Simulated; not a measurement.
# Ti3B: the cost of one run

Program: an electronic-structure code. Level of theory: DFT PBEsol, scalar-relativistic, plane waves, PAW. These are calculated values, not measurements.

**1. The starting structure**

It takes space group I4/mmm (No. 139, tetragonal). The conventional cell has a = 3.904 Å, b = 3.904 Å, c = 8.527 Å, α = 90.00°, β = 90.00°, γ = 90.00°. Ti (site symmetry -4m2) has 8 Ti at 2.76 to 2.89 Å and 4 Ga at 2.89 Å as nearest neighbours. Ti (site symmetry 4/mmm) is surrounded by 4 Ga at 2.76 Å and 8 Ti at 2.89 Å. Ga (site symmetry 4/mmm) is surrounded by 12 Ti at 2.76 to 2.89 Å.

Coordinates:

```
CELL_PARAMETERS angstrom
-1.95199 1.95199 4.26365
1.95199 -1.95199 4.26365
1.95199 1.95199 -4.26365
ATOMIC_POSITIONS crystal
Ti 0.75000 0.25000 0.50000
Ti 0.25000 0.75000 0.50000
Ti 0.50000 0.50000 0.00000
Ga 0.00000 0.00000 0.00000
```

The structure comes from the Materials Project (structure only).

**2. Substitution of an element, cell strained: Ga → B, first probe**

Against the listed cell: B takes all sites of Ga, and lengths are scaled by 0.962 as a first guess of the size; strain xx, yy, zz, yz, xz, xy = -0.4, -0.4, -9.4, +0.0, +0.0, +0.0 %.

The input, input.yaml:

```yaml
crystal:
  lattice:
    - [-1.8704342643, 1.8704342643, 3.7163175199]
    - [1.8704342643, -1.8704342643, 3.7163175199]
    - [1.8704342643, 1.8704342643, -3.7163175199]
  atoms:
    - { symbol: Ti, position: [0.75, 0.25, 0.5] }
    - { symbol: Ti, position: [0.25, 0.75, 0.5] }
    - { symbol: Ti, position: [0.5, 0.5, 0.0] }
    - { symbol: B, position: [0.0, 0.0, 0.0] }
basis:
  ecutwfc: 420
kpoints:
  mp_grid: { grid: [6, 6, 6] }
hamiltonian:
  xc: pbesol
scf:
  occupations: { method: gaussian, width: 0.1 }
output:
  forces: true
  stress: true
  eigenvalues: true
```

**Question.** How long does this run take on 1 thread of an x86-64 CPU, shared host, and how much memory does it need?

About 2.3 s, with a peak of 0.48 GiB.
